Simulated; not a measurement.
# Ca2GeN2: from a guess to a relaxed structure, part 3 of 3

The task: take a trial cell of Ca2GeN2 to zero force and stress.

DFT PBE, scalar-relativistic, plane waves, PAW.

## 4. Full relaxation

The end of the coarse run is made exact in the group found at a tolerance of 0.06 Å and reduced to its primitive cell.

File input.yaml:

```yaml
crystal:
  lattice:
    - [3.2704058979, 0.0, 0.0]
    - [0.0, 3.2704058979, 0.0]
    - [0.0, 0.0, 8.1912864241]
  atoms:
    - { symbol: Ca, position: [0.5, 0.5, 0.2920697219] }
    - { symbol: Ca, position: [0.5, 0.5, 0.7079302781] }
    - { symbol: Ge, position: [0.0, 0.0, 0.0] }
    - { symbol: "N", position: [0.5, 0.0, 0.5] }
    - { symbol: "N", position: [0.0, 0.5, 0.5] }
basis:
  ecutwfc: 420
kpoints:
  mp_grid: { grid: [12, 12, 6] }
hamiltonian:
  xc: pbe
scf:
  occupations: { method: gaussian, width: 0.1 }
output:
  forces: true
  stress: true
  eigenvalues: true
relax:
  adjacent_minimum: "off"
  f_tol: 0.01
  max_steps: 80
  cell: { stress_tol: 0.05 }
```

The run is started by

```bash
> dft run input.yaml --threads 1 --pin off --max-ram 2560MiB --backend cpu --events-out ev --progress --plain --runs-dir out
```

Log, shortened:

```text
Warning: RAYON_NUM_THREADS=1 ignored (pool sized by the plan → 1); use --threads N
[...]
Pseudopotentials: kind: paw
Pseudopotential: Ca, paw, valence charge 10, recommended cutoff 420 eV (normal), Ca.paw
Pseudopotential: Ge, paw, valence charge 14, recommended cutoff 420 eV (normal), Ge.paw
Pseudopotential: N, paw, valence charge 5, recommended cutoff 420 eV (normal), N.paw
Functional definition: PBE
[...]
Crystal: 5 atoms, lattice volume = 87.610 Å³
[...]
  cell:  # Å, volume = 87.4803 Å³
    - [3.266051209996608, -7.090774459019638e-35, 0.0]
    - [-7.090774459019638e-35, 3.266051209996608, 0.0]
    - [0.0, 0.0, 8.200950990910691]
  atoms:
    - { symbol: Ca, position: [0.5, 0.5, 0.29279925823484154] }
    - { symbol: Ca, position: [0.5, 0.5, 0.7072007417651586] }
    - { symbol: Ge, position: [-8.281354268696846e-37, 9.201504742996497e-38, 0.0] }
    - { symbol: N, position: [0.5, -8.281354268696841e-37, 0.5000000000000001] }
    - { symbol: N, position: [-8.281354268696841e-37, 0.5, 0.5000000000000001] }
```

It took 50 s on 1 thread of AMD EPYC 7R43 (Zen 3), shared host; peak memory 0.53 GiB.

Relaxation path:

```
step  energy from step 1 (eV/cell)  largest force component (eV/Å)  pressure (GPa)  volume (Å³)
   1                        0.0000                          0.0638           -0.24        87.61
   2                       -0.0007                          0.0065           -0.01        87.48
   3                       -0.0006                          0.0070           -0.01        87.48
```

Step 1 is the start. Step 3 repeats the geometry before it on a plane-wave basis chosen anew for that cell, so its energy need not be comparable with the rows above.

|  | before | after | change |
| --- | --- | --- | --- |
| a (Å) | 3.270 | 3.266 | -0.1 % |
| b (Å) | 3.270 | 3.266 | -0.1 % |
| c (Å) | 8.191 | 8.201 | +0.1 % |
| volume (Å³/atom) | 17.52 | 17.50 | -0.1 % |
| shortest distance (Å) | 2.313 | 2.309 | -0.1 % |
| space group (0.01 Å) | P4/mmm | P4/mmm | same |

The run keeps the 16 symmetry operations of the start, so it could not have lowered the symmetry.

## 5. What came out

This closing draws on all 3 parts. Changes of volume or cell count from the first structure of part 1.

```
                                                              quantity                                                                      value
                                symmetry at the end (tolerance 0.05 Å)                                               space group P4/mmm (No. 123)
                                                     conventional cell  a = 3.266 Å, b = 3.266 Å, c = 8.201 Å, α = 90.00°, β = 90.00°, γ = 90.00°
                                                                volume                                                              17.50 Å³/atom
energy over the elements (uncorrected; H, N, O, F and Cl as molecules)                                                              +0.30 eV/atom
                                                       gap on the mesh                                                               none (metal)
```

What this shows: The space group P4/mmm (No. 123) is kept, and the volume per atom shrinks by 11.2 % from the first guess. With a positive formation energy it can't be a ground state. No finished test with a distortion of lower symmetry is shown, so the end may be a saddle point.
